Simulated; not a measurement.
# ZrC4: a trial structure relaxed, part 2 of 2

Aim: relax a trial structure of ZrC4 and see where it ends.

DFT PBE, scalar-relativistic, plane waves, PAW. The steps go on from the part before.

### Step 5. Final relaxation

The end of the coarse run is made exact in the group found at a tolerance of 0.06 Å and reduced to its primitive cell.

Contents of input.yaml:

```yaml
crystal:
  lattice:
    - [-1.7061501288, 1.7061501288, 3.9576232917]
    - [1.7061501288, -1.7061501288, 3.9576232917]
    - [1.7061501288, 1.7061501288, -3.9576232917]
  atoms:
    - { symbol: Zr, position: [0.0, 0.0, 0.0] }
    - { symbol: C, position: [0.75, 0.25, 0.5] }
    - { symbol: C, position: [0.25, 0.75, 0.5] }
    - { symbol: C, position: [0.4153757549, 0.4153757549, 0.0] }
    - { symbol: C, position: [0.5846242451, 0.5846242451, 0.0] }
basis:
  ecutwfc: 420
kpoints:
  mp_grid: { grid: [16, 16, 16] }
hamiltonian:
  xc: pbe
scf:
  occupations: { method: gaussian, width: 0.1 }
output:
  forces: true
  stress: true
  eigenvalues: true
  write_density: true
  write_potential: true
  elf: true
  volumetric_format: npy
relax:
  adjacent_minimum: "off"
  f_tol: 0.01
  max_steps: 80
  cell: { stress_tol: 0.05 }
```

Launch:

```console
dft run input.yaml --threads 1 --pin off --max-ram 2560MiB --backend cpu --events-out ev --progress --plain --runs-dir out
```

What it wrote:

```text
Warning: RAYON_NUM_THREADS=1 ignored (pool sized by the plan → 1); use --threads N
Engine: dft, x86_64-unknown-linux-gnu
Pseudopotentials: kind: paw
Pseudopotential: Zr, paw, valence charge 12, recommended cutoff 420 eV (normal), Zr.paw
Pseudopotential: C, paw, valence charge 4, recommended cutoff 420 eV (normal), C.paw
Functional definition: PBE
  parameter kappa = 0.804
  parameter beta = 0.06672455060314922
  exchange = pbe_x(kappa = kappa, mu = beta*pi^2/3)
  correlation = pbe_c(beta = beta)
Crystal: 5 atoms, lattice volume = 46.082 Å³
Basis set: ecut = 420 eV, 901 PW (Γ), exchange–correlation on 64×64×64 points (8 copies of the dense FFT grid, shifted against one another)
Bands: 19, of which v1, the nominal top of the filled ones, is band 14 counted from 1 (13 counted from 0)
Symmetry: 16 space group operations
Space group: I4/mmm (ITA 139), of the structure as read, at distance tolerance 3.6e-5 Å
k-points: 349 of 4096
Non-local potential: Zr, projectors of the file, l = 0: 3, l = 1: 2, l = 2: 2, l = 3: 2
Non-local potential: C, projectors of the file, l = 0: 2, l = 1: 2, l = 2: 1
PAW form: soft (Blöchl's): semilocal exchange-correlation on the pseudo side does not see the compensation charge
PAW one-centre angular grid: Zr, 590 points (default); XC on 64 Gauss nodes
PAW one-centre angular grid: C, 110 points (default); XC on 64 Gauss nodes
Initial density: superposition of atomic densities (neutral atoms: chi_scale 0, normalization atom), corrected by the library's trained network
Initial wavefunctions: pseudopotential atomic-orbital guess
Functional: x = pbe(κ = 0.804, μ = 0.2195149727645171), c = pbe(β = 0.06672455060314922)
SCF iter   1: F=—  HF=-5177.069363 eV  |F-HF|=—  |Δ(HF+E_count)|=         —  Δρ=6.37e-3  dr2=1.92e-2  ethr=1.77e-3  ⟨swp⟩=4.9  Hψ=29753  notcnv=0
preconditioner: auto → Kerker (q_TF=auto, 2.511 Å⁻¹)  [metal: Δε(μ)=0.008 eV  Ē_g=9.028 eV  σ=0.100 eV  W_gap=0.04  n_scr=10 (ndim 8)  ℏωp=24.5 eV  f_vac=0.000  D(μ)=1.88/eV (n_scr^D=14)]
SCF iter   2: F=—  HF=-5177.069184 eV  |F-HF|=—  |Δ(HF+E_count)|=   1.79e-4  Δρ=3.72e-3  dr2=6.83e-3  ethr=6.86e-5  ⟨swp⟩=1.1  Hψ=9445  notcnv=0
SCF iter   3: F=—  HF=-5177.069180 eV  |F-HF|=—  |Δ(HF+E_count)|=   3.85e-6  Δρ=5.69e-4  dr2=1.77e-4  ethr=2.44e-5  ⟨swp⟩=2.2  Hψ=9118  notcnv=0
SCF iter   4: F=—  HF=-5177.069151 eV  |F-HF|=—  |Δ(HF+E_count)|=   2.85e-5  Δρ=1.29e-4  dr2=1.18e-5  ethr=6.34e-7  ⟨swp⟩=2.9  Hψ=11477  notcnv=0
SCF iter   5: F=—  HF=-5177.069149 eV  |F-HF|=—  |Δ(HF+E_count)|=   2.78e-6  Δρ=3.62e-5  dr2=5.59e-7  ethr=4.21e-8  ⟨swp⟩=2.7  Hψ=10183  notcnv=0
SCF iter   6: F=-5177.069149 eV  HF=-5177.069149 eV  |F-HF|=4.40e-10  |Δ(HF+E_count)|=   4.14e-8  Δρ=5.83e-6  dr2=1.13e-8  ethr=3.57e-10  ⟨swp⟩=10.4  Hψ=45017  notcnv=0
SCF 1 converged in 6 iterations: F = -5177.069149 eV  dr2 = 1.13e-8
relax step   1: F+E_penalty+E_count = -5177.06914852 eV  Δ(F+E_penalty+E_count) = +0.000e0 eV  max|allowed force component| = 9.992e-2 eV/Å  Δτ_max = 0.0000 Å  P = +0.143 GPa  Ω = 46.082 Å³  (6 SCF iters, dr2 threshold 1.00e-7 eV, accepted)
Crystal: 5 atoms, lattice volume = 46.124 Å³
Initial density: handed on by an earlier stage of this run
Initial wavefunctions: those handed on with the density
iter 1 solved again at ethr=2.12e-5 eV; its pass at ethr=3.10e-3 eV (dr2=5.94e-3 eV) is discarded
SCF iter   1: F=—  HF=-5177.074399 eV  |F-HF|=—  |Δ(HF+E_count)|=         —  Δρ=2.63e-3  dr2=5.86e-3  ethr=2.12e-5  ⟨swp⟩=2.2  Hψ=40847  notcnv=0
preconditioner: auto → Kerker (q_TF=auto, 2.511 Å⁻¹)  [metal: Δε(μ)=0.001 eV  Ē_g=9.056 eV  σ=0.100 eV  W_gap=0.00  n_scr=10 (ndim 8)  ℏωp=24.5 eV  f_vac=0.000  D(μ)=2.18/eV (n_scr^D=14)]
SCF iter   2: F=—  HF=-5177.073599 eV  |F-HF|=—  |Δ(HF+E_count)|=   8.00e-4  Δρ=1.24e-3  dr2=1.56e-3  ethr=2.09e-5  ⟨swp⟩=1.0  Hψ=6640  notcnv=0
SCF iter   3: F=—  HF=-5177.073241 eV  |F-HF|=—  |Δ(HF+E_count)|=   3.58e-4  Δρ=2.37e-4  dr2=6.22e-5  ethr=5.58e-6  ⟨swp⟩=2.1  Hψ=8119  notcnv=0
SCF iter   4: F=—  HF=-5177.073218 eV  |F-HF|=—  |Δ(HF+E_count)|=   2.30e-5  Δρ=5.18e-5  dr2=1.15e-6  ethr=2.22e-7  ⟨swp⟩=2.1  Hψ=8751  notcnv=0
iter 5 did not close the SCF: its close was put off for the readings that it lacked (scf_convergence_deferred on its scf_iter line)
SCF iter   5: F=-5177.073218 eV  HF=-5177.073218 eV  |F-HF|=3.11e-8  |Δ(HF+E_count)|=   2.11e-7  Δρ=9.71e-6  dr2=5.60e-8  ethr=4.11e-9  ⟨swp⟩=2.1  Hψ=9348  notcnv=0
SCF iter   6: F=-5177.073218 eV  HF=-5177.073218 eV  |F-HF|=3.64e-12  |Δ(HF+E_count)|=   3.97e-9  Δρ=1.37e-6  dr2=7.17e-10  ethr=2.00e-10  ⟨swp⟩=6.2  Hψ=39853  notcnv=0
the search or the solves at the SCF's close seem to have found levels that the self-consistency loop had missed (the run counts 1). By its estimate they hold under 1e-12 electrons; where the run keeps them, the occupations were computed again with them
SCF 2 converged in 6 iterations: F = -5177.073218 eV  dr2 = 7.17e-10
relax step   2: F+E_penalty+E_count = -5177.07321808 eV  Δ(F+E_penalty+E_count) = -4.070e-3 eV  max|allowed force component| = 1.444e-1 eV/Å  Δτ_max = 0.0051 Å  P = +0.430 GPa  Ω = 46.124 Å³  energy of the carried Pulay correction = -1.146e-4 eV  (6 SCF iters, dr2 threshold 5.00e-7 eV, accepted)
Crystal: 5 atoms, lattice volume = 47.443 Å³
Basis set: ecut = 420 eV, 905 PW (Γ), exchange–correlation on 64×64×64 points (8 copies of the dense FFT grid, shifted against one another)
iter 1 solved again at ethr=6.81e-4 eV; its pass at ethr=3.10e-3 eV (dr2=1.91e-1 eV) is discarded
SCF iter   1: F=—  HF=-5177.100496 eV  |F-HF|=—  |Δ(HF+E_count)|=         —  Δρ=1.59e-2  dr2=1.92e-1  ethr=6.81e-4  ⟨swp⟩=1.0  Hψ=47592  notcnv=0
preconditioner: auto → Kerker (q_TF=auto, 2.499 Å⁻¹)  [metal: Δε(μ)=0.010 eV  Ē_g=8.978 eV  σ=0.100 eV  W_gap=0.06  n_scr=10 (ndim 8)  ℏωp=24.1 eV  f_vac=0.000  D(μ)=1.85/eV (n_scr^D=14)]
SCF iter   2: F=—  HF=-5177.073683 eV  |F-HF|=—  |Δ(HF+E_count)|=   2.68e-2  Δρ=7.68e-3  dr2=5.17e-2  ethr=6.81e-4  ⟨swp⟩=1.0  Hψ=6635  notcnv=0
SCF iter   3: F=—  HF=-5177.062843 eV  |F-HF|=—  |Δ(HF+E_count)|=   1.08e-2  Δρ=1.19e-3  dr2=1.14e-3  ethr=1.85e-4  ⟨swp⟩=2.1  Hψ=8582  notcnv=0  defer=1
SCF iter   4: F=—  HF=-5177.062467 eV  |F-HF|=—  |Δ(HF+E_count)|=   3.76e-4  Δρ=1.88e-4  dr2=1.87e-5  ethr=4.07e-6  ⟨swp⟩=2.1  Hψ=9347  notcnv=0  defer=2
SCF iter   5: F=—  HF=-5177.062457 eV  |F-HF|=—  |Δ(HF+E_count)|=   1.00e-5  Δρ=4.33e-5  dr2=8.75e-7  ethr=6.66e-8  ⟨swp⟩=2.6  Hψ=11107  notcnv=0  defer=2
SCF iter   6: F=-5177.062457 eV  HF=-5177.062457 eV  |F-HF|=1.12e-9  |Δ(HF+E_count)|=   3.75e-8  Δρ=8.02e-6  dr2=2.63e-8  ethr=1.79e-9  ⟨swp⟩=10.2  Hψ=47681  notcnv=0
the search or the solves at the SCF's close seem to have found levels that the self-consistency loop had missed (the run counts 2). By its estimate they hold under 1e-12 electrons; where the run keeps them, the occupations were computed again with them
SCF 3 converged in 6 iterations: F = -5177.062457 eV  dr2 = 2.63e-8
relax step   3: F+E_penalty+E_count = -5177.06245698 eV  Δ(F+E_penalty+E_count) = +1.076e-2 eV  max|allowed force component| = 6.352e-1 eV/Å  Δτ_max = 0.0414 Å  P = -0.234 GPa  Ω = 47.443 Å³  energy of the carried Pulay correction = -3.614e-3 eV  (6 SCF iters, dr2 threshold 5.00e-7 eV, rejected (line search))
[... from here on, the SCF cycles and remarks between the steps are left out ...]
relax step   4: F+E_penalty+E_count = -5177.07880827 eV  Δ(F+E_penalty+E_count) = -5.590e-3 eV  max|allowed force component| = 2.595e-1 eV/Å  Δτ_max = 0.0118 Å  P = -0.735 GPa  Ω = 46.697 Å³  energy of the carried Pulay correction = -1.647e-3 eV  (8 SCF iters, accepted)
relax step   5: F+E_penalty+E_count = -5177.06795171 eV  Δ(F+E_penalty+E_count) = +1.086e-2 eV  max|allowed force component| = 5.781e-1 eV/Å  Δτ_max = 0.0250 Å  P = +1.510 GPa  Ω = 46.856 Å³  energy of the carried Pulay correction = -2.069e-3 eV  (6 SCF iters, dr2 threshold 5.00e-7 eV, rejected (line search))
relax step   6: F+E_penalty+E_count = -5177.08017574 eV  Δ(F+E_penalty+E_count) = -1.367e-3 eV  max|allowed force component| = 2.576e-3 eV/Å  Δτ_max = 0.0094 Å  P = +0.102 GPa  Ω = 46.741 Å³  energy of the carried Pulay correction = -1.764e-3 eV  (8 SCF iters, accepted)
relax step   7: F+E_penalty+E_count = -5177.08065275 eV  Δ(F+E_penalty+E_count) = -4.770e-4 eV  max|allowed force component| = 1.569e-2 eV/Å  Δτ_max = 0.0026 Å  P = +0.065 GPa  Ω = 46.693 Å³  energy of the carried Pulay correction = -1.635e-3 eV  (6 SCF iters, dr2 threshold 3.33e-7 eV, accepted)
relax step   8: F+E_penalty+E_count = -5177.08061899 eV  Δ(F+E_penalty+E_count) = +3.377e-5 eV  max|allowed force component| = 2.121e-4 eV/Å  Δτ_max = 0.0002 Å  P = +0.008 GPa  Ω = 46.709 Å³  energy of the carried Pulay correction = -1.678e-3 eV  (6 SCF iters, accepted)
relax step   9: F+E_penalty+E_count = -5177.08308583 eV  Δ(F+E_penalty+E_count) = -2.467e-3 eV  max|allowed force component| = 2.624e-3 eV/Å  Δτ_max = 0.0000 Å  P = +0.073 GPa  Ω = 46.709 Å³  stress off target by 1.86e-1 GPa  SCF on the basis re-selected at this cell (its energy is not comparable with the rows above)  (8 SCF iters)
relax step  10: F+E_penalty+E_count = -5177.08302940 eV  Δ(F+E_penalty+E_count) = +5.643e-5 eV  max|allowed force component| = 9.425e-4 eV/Å  Δτ_max = 0.0009 Å  P = +0.007 GPa  Ω = 46.748 Å³  energy of the carried Pulay correction = -9.635e-5 eV  (6 SCF iters, accepted)
iter 1 solved again at ethr=4.25e-8 eV; its pass at ethr=3.10e-3 eV (dr2=1.19e-5 eV) is discarded
SCF iter   1: F=—  HF=-5177.083130 eV  |F-HF|=—  |Δ(HF+E_count)|=         —  Δρ=7.93e-6  dr2=2.26e-9  ethr=4.25e-8  ⟨swp⟩=3.6  Hψ=49160  notcnv=0
preconditioner: auto → Kerker (q_TF=auto, 2.505 Å⁻¹)  [metal: Δε(μ)=0.014 eV  Ē_g=8.982 eV  σ=0.100 eV  W_gap=0.08  n_scr=10 (ndim 8)  ℏωp=24.3 eV  f_vac=0.000  D(μ)=1.94/eV (n_scr^D=14)]
SCF iter   2: F=—  HF=-5177.083125 eV  |F-HF|=—  |Δ(HF+E_count)|=   5.44e-6  Δρ=4.17e-6  dr2=6.11e-10  ethr=8.06e-12  ⟨swp⟩=3.2  Hψ=13960  notcnv=0
iter 3 did not close the SCF: its close was put off for the readings that it lacked (scf_convergence_deferred on its scf_iter line)
SCF iter   3: F=-5177.083125 eV  HF=-5177.083125 eV  |F-HF|=2.73e-12  |Δ(HF+E_count)|=   1.33e-8  Δρ=2.00e-7  dr2=1.11e-11  ethr=2.18e-12  ⟨swp⟩=2.0  Hψ=10002  notcnv=0
iter 4 did not close the SCF: its close was put off for the readings that it lacked (scf_convergence_deferred on its scf_iter line)
SCF iter   4: F=-5177.083125 eV  HF=-5177.083125 eV  |F-HF|=1.82e-12  |Δ(HF+E_count)|=  1.82e-12  Δρ=4.94e-8  dr2=3.84e-13  ethr=1.00e-12  ⟨swp⟩=1.0  Hψ=6631  notcnv=0
iter 5 did not close the SCF: its close was put off for the readings that it lacked (scf_convergence_deferred on its scf_iter line)
SCF iter   5: F=-5177.083125 eV  HF=-5177.083125 eV  |F-HF|=9.09e-13  |Δ(HF+E_count)|=  1.82e-12  Δρ=9.53e-9  dr2=2.47e-14  ethr=1.00e-12  ⟨swp⟩=1.0  Hψ=6631  notcnv=0
iter 6 did not close the SCF: its close was put off for the readings that it lacked (scf_convergence_deferred on its scf_iter line)
SCF iter   6: F=-5177.083125 eV  HF=-5177.083125 eV  |F-HF|=9.09e-13  |Δ(HF+E_count)|=  9.09e-13  Δρ=2.21e-9  dr2=1.65e-15  ethr=1.00e-12  ⟨swp⟩=1.0  Hψ=6631  notcnv=0
SCF iter   7: F=-5177.083125 eV  HF=-5177.083125 eV  |F-HF|=2.73e-12  |Δ(HF+E_count)|=  1.82e-12  Δρ=4.62e-10  dr2=1.08e-16  ethr=1.00e-12  ⟨swp⟩=2.1  Hψ=19262  notcnv=0
SCF 11 converged in 7 iterations: F = -5177.083125 eV  dr2 = 1.08e-16
relax step  11: F+E_penalty+E_count = -5177.08312456 eV  Δ(F+E_penalty+E_count) = -9.516e-5 eV  max|allowed force component| = 1.036e-3 eV/Å  Δτ_max = 0.0000 Å  P = +0.008 GPa  Ω = 46.748 Å³  stress off target by 1.59e-2 GPa  SCF on the basis re-selected at this cell (its energy is not comparable with the rows above)  (7 SCF iters)
basis re-selected at this cell: Δ(F+E_penalty+E_count) = -9.516e-5 eV, ΔP = +0.001 GPa vs the last step (what re-selecting the basis moved, of the pressure what is left beyond the Pulay correction that the steps carried, after the strain that the cell walked since its last selection, with what the two solves' SCF thresholds leave and, on support functions, any second-order correction that the steps lacked; it is no measure of the basis error at this ecutwfc). This SCF's stress stands 1.59e-2 GPa from its target on what of the cell is left free (relax.cell.stress_tol is 5.00e-2 GPa) and its largest allowed force component is 1.04e-3 eV/Å (relax.f_tol is 1.00e-2 eV/Å): within both
SCF converged after 7 iterations
Free energy (F): -5177.083125 eV
Harris-Foulkes:  -5177.083125 eV  (|F-HF|=2.73e-12)
Internal energy: -5177.073445 eV  (E = F + TS)
E sigma→0 (E₀):  -5177.078285 eV
Entropy (-TS):   -0.009679 eV (-1.936 meV/atom)
Fermi energy:    13.806496 eV
--- Per-component energies (eV) ---
  E_band       = -14.857761
  E_kinetic    = 666.162674
  E_local      = -774.472895  (includes V_loc(G=0)·N_el)
  E_nonlocal   = 190.694437
  E_hartree    = 213.868413
  E_xc         = -350.894297
  E_vxc        = -425.264540  (∫ρ·V_xc dr)
  E_paw        = -3345.300598  (= ΣΔE_a)
  E_vpaw       = -99.714298  (= ΣTr[D̂ρ^β])
  E_aug_tail   = 0.000035  (compensation charges beyond the density's cutoff)
  E_ewald      = -1777.131215
  E_smearing   = -0.009679  (= −TS)
  E_closure    = 0.000000  (closes the sum)
  Σ components = -5177.083125   (vs F -5177.083125, Δ=0.00e0)
--- Forces (eV/Å), atoms counted from 1 ---
  atom   1  Zr     0.00000000     0.00000000     0.00000000
  atom   2  C     -0.00000000     0.00000000    -0.00000000
  atom   3  C      0.00000000    -0.00000000     0.00000000
  atom   4  C     -0.00000000     0.00000000     0.00103606
  atom   5  C      0.00000000    -0.00000000    -0.00103606
  max |Σ_I F_I| component: 9.71e-17 eV/Å
--- Stress (GPa, compression-positive) ---
        0.004061      -0.000000      -0.000000
       -0.000000       0.004061       0.000000
       -0.000000       0.000000       0.015921
  P = ⅓ Tr σ = 0.0080 GPa (0.080 kbar)
--- Band table (eV; the first three rows and the last of 349) ---
  k-point 0: bands = ["-35.8421", "-13.8428", "-13.8428", "-13.7860", "-3.5904", "1.0795", "5.0966", "7.3147", "8.7922", "8.7922", "9.4803", "9.4803", "9.9261", "14.2533", "15.0558", "15.3838", "16.2860", "17.2850", "17.2850"]
  k-point 1: bands = ["-35.8399", "-13.8633", "-13.8558", "-13.7825", "-3.5001", "1.1258", "5.0331", "6.7152", "8.8785", "8.9194", "9.0982", "9.5051", "10.6454", "14.1719", "14.9908", "15.6651", "16.2270", "17.2359", "17.2787"]
  k-point 2: bands = ["-35.8335", "-13.9180", "-13.8925", "-13.7728", "-3.2531", "1.2501", "4.8850", "5.8163", "8.3192", "8.3437", "9.0671", "10.7350", "11.6794", "13.8450", "14.8430", "15.5133", "16.3158", "17.0887", "17.3810"]
  k-point 348: bands = ["-35.8409", "-13.8517", "-13.8484", "-13.8484", "-2.8463", "-0.4804", "6.5693", "7.8164", "8.0153", "8.0153", "11.9463", "13.2111", "13.2111", "13.3666", "13.3666", "13.3933", "13.4748", "13.7043", "15.4688"]
--- Relaxed structure (9 steps of the walk, 7 accepted, 2 SCFs on fresh bases) ---
  F+E_penalty+E_count = -5177.08312456 eV   max|allowed force component| = 1.036e-3 eV/Å   (the final SCF, on the basis selected at the relaxed cell)
  cell:  # Å, volume = 46.7484 Å³
    - [-1.6909339898940783, 1.6909339898940783, 4.087460034605452]
    - [1.6909339898940783, -1.6909339898940783, 4.087460034605452]
    - [1.6909339898940783, 1.6909339898940783, -4.087460034605452]
  atoms:
    - { symbol: Zr, position: [4.6571984177747035e-20, 4.657198417774708e-20, -5.785183143248245e-35] }
    - { symbol: C, position: [0.75, 0.25, 0.49999999999999994] }
    - { symbol: C, position: [0.25, 0.75, 0.49999999999999994] }
    - { symbol: C, position: [0.41851108690104266, 0.41851108690104266, 1.350754564027252e-35] }
    - { symbol: C, position: [0.5814889130989571, 0.5814889130989571, 6.411220059542394e-35] }
```

It took 75 s on 1 thread of AMD EPYC 9R45 (Zen 5), shared host; peak memory 0.62 GiB.

The steps of the relaxation:

| step | E - E(step 1) (eV/cell) | largest force component (eV/Å) | pressure (GPa) | volume (Å³) |
| --- | --- | --- | --- | --- |
| 1 | 0.0000 | 0.0999 | 0.14 | 46.08 |
| 2 | -0.0041 | 0.1444 | 0.43 | 46.12 |
| 3 | 0.0067 | 0.6352 | -0.23 | 47.44 |
| 4 | -0.0097 | 0.2595 | -0.73 | 46.70 |
| 5 | 0.0012 | 0.5781 | 1.51 | 46.86 |
| 6 | -0.0110 | 0.0026 | 0.10 | 46.74 |
| 7 | -0.0115 | 0.0157 | 0.06 | 46.69 |
| 8 | -0.0115 | 0.0002 | 0.01 | 46.71 |
| 9 | -0.0139 | 0.0026 | 0.07 | 46.71 |
| 10 | -0.0139 | 0.0009 | 0.01 | 46.75 |
| 11 | -0.0140 | 0.0010 | 0.01 | 46.75 |

Step 1 is the start. Steps 9, 11 each repeat the geometry before them on a plane-wave basis chosen anew, so the energy can jump there without any move. Steps 3, 5 were tried and not accepted.

Lengths and angles in the start's conventional setting:

|  | before | after | change |
| --- | --- | --- | --- |
| a (Å) | 3.412 | 3.382 | -0.9 % |
| b (Å) | 3.412 | 3.382 | -0.9 % |
| c (Å) | 7.915 | 8.175 | +3.3 % |
| volume (Å³/atom) | 9.22 | 9.35 | +1.4 % |
| shortest distance (Å) | 1.340 | 1.332 | -0.5 % |
| space group (0.01 Å) | I4/mmm | I4/mmm | same |

Forces and stress were held to the start's 16 operations: a distortion of lower symmetry was not tested.

The maps below are laid out on this run's own conventional cell (a, b, c = 3.382, 3.382, 8.175 Å).

Density in a lattice plane of the grid's cell (edges 3.38 and 8.17 Å, at 0.000 of the third edge), which holds Zr and C.

Ten even steps from '0' (0.13 e/Å³) to '9' (4.04 e/Å³):
```
9830000038
3200000002
0000010000
0001232100
0001333100
0001232100
2210111012
4310000013
4310000013
5310000013
4310000013
4310000013
2210111012
0001232100
0001333100
0001232100
0000010000
3200000002
9830000038
6951000159
```
Columns run along the first of these edges and rows up along the second, over one cell in 10 and 20 even steps from the bottom left corner. Atoms in the plane (fractional): Zr at (0.00, 0.00), C at (0.50, 0.75), C at (0.50, 0.25), C at (0.00, 0.42), C at (0.00, 0.58).

ELF in the same plane.

Ten even steps from ' ' (0.00) to '@' (0.87):
```
##%%##::......::##%%
##**--..::--::..--**
....::++%%%%%%++::..
....++@@@@##@@@@++..
  ..==%%**..**%%==..
++----##%%##%%##----
@@%%**++##%%##++**@@
..++%%++------++%%++
--**##++::..::++##**
@@@@##==::..::==##@@
--**##++::..::++##**
..++%%++------++%%++
@@@@**++##%%##++**%%
++----##%%##%%##----
  ..==%%**..**%%==..
....++@@@@##@@@@++..
....::++%%%%%%++::..
##**--..::--::..--**
##%%##::......::##%%
  **@@--  ..  --@@**
```
Columns run along the first of these edges and rows up along the second, over one cell in 10 and 20 even steps from the bottom left corner. Atoms in the plane (fractional): Zr at (0.00, 0.00), C at (0.50, 0.75), C at (0.50, 0.25), C at (0.00, 0.42), C at (0.00, 0.58).

Both are smooth fields of the valence electrons: close to the nuclei they are not physical.

Outside the cores ELF peaks at 0.87 on the C–C line, 0.7 Å from C; 0.84 beside C, off the lines to its neighbours, 0.6 Å from C; 0.81 in the shell around C, 0.6 Å from C.

### Step 6. Changed: ecutrho_ratio 6, mp_grid.shift [0.5, 0.5, 0.5], eigensolver.kind davidson

Contents of input.yaml:

```yaml
crystal:
  lattice:
    - [-1.6909339899, 1.6909339899, 4.0874600346]
    - [1.6909339899, -1.6909339899, 4.0874600346]
    - [1.6909339899, 1.6909339899, -4.0874600346]
  atoms:
    - { symbol: Zr, position: [0.0, 0.0, 0.0] }
    - { symbol: C, position: [0.75, 0.25, 0.5] }
    - { symbol: C, position: [0.25, 0.75, 0.5] }
    - { symbol: C, position: [0.4185110869, 0.4185110869, 0.0] }
    - { symbol: C, position: [0.5814889131, 0.5814889131, 0.0] }
basis:
  ecutwfc: 420
  ecutrho_ratio: 6
kpoints:
  mp_grid: { grid: [16, 16, 16], shift: [0.5, 0.5, 0.5] }
hamiltonian:
  xc: pbe
scf:
  occupations: { method: gaussian, width: 0.1 }
  eigensolver: { kind: davidson }
output:
  forces: true
  eigenvalues: true
  stress: true
```

Launch:

```console
dft run input.yaml --threads 1 --pin off --max-ram 2560MiB --backend cpu --events-out ev --progress --plain --runs-dir out
```

What it wrote, cut to the lines that bear on the results:

```text
Warning: RAYON_NUM_THREADS=1 ignored (pool sized by the plan → 1); use --threads N
[...]
[... 4 set-up lines as earlier in the session ...]
[...]
Crystal: 5 atoms, lattice volume = 46.748 Å³
[...]
  atom   5  C     -0.00000000     0.00000000    -0.00138390
[...]
--- Stress (GPa, compression-positive) ---
        0.002474      -0.000000      -0.000000
       -0.000000       0.002474      -0.000000
        0.000000      -0.000000       0.014106
  P = ⅓ Tr σ = 0.0064 GPa (0.064 kbar)
--- Band table (eV; the first three rows and the last of 344) ---
  k-point 0: bands = ["-35.8393", "-13.8631", "-13.8555", "-13.7821", "-3.4940", "1.1079", "5.0599", "6.7050", "8.7943", "8.9336", "9.1947", "9.4926", "10.6772", "14.1567", "14.9632", "15.6655", "16.2344", "17.1545", "17.2382"]
[...]
```

Wall time 8.1 s (1 thread of AMD EPYC 9R45 (Zen 5), shared host); peak memory 0.54 GiB.

```tsv
run	ending	energy change	pressure (GPa)	gap (eV)	force (eV/Å)	cycles	time
step 5	converged	0	0.0	0.00	0.00	-	75 s
variant	converged	-0.1 meV/atom	0.0	0.00	0.00	7	8.1 s
```

Changing the numerical grids, k-point mesh and solver hardly moves the energy: -0.1 meV/atom.

### Step 7. What came out

What follows sums up all 2 parts. Changes of volume or cell count from the first structure of part 1.

| quantity | value |
| --- | --- |
| symmetry at the end (tolerance 0.05 Å) | space group I4/mmm (No. 139) |
| conventional cell | a = 3.382 Å, b = 3.382 Å, c = 8.175 Å, α = 90.00°, β = 90.00°, γ = 90.00° |
| volume | 9.35 Å³/atom |
| energy over the elements | +2.11 eV/atom |
| gap on the mesh | none (metal) |

The space group I4/mmm (No. 139) is kept, and the volume per atom shrinks by 32.4 % from the first guess. The formation energy is positive, so the separate elements lie lower. No finished test with a distortion of lower symmetry is shown, so the end may be a saddle point. Other magnetic orders were not searched.
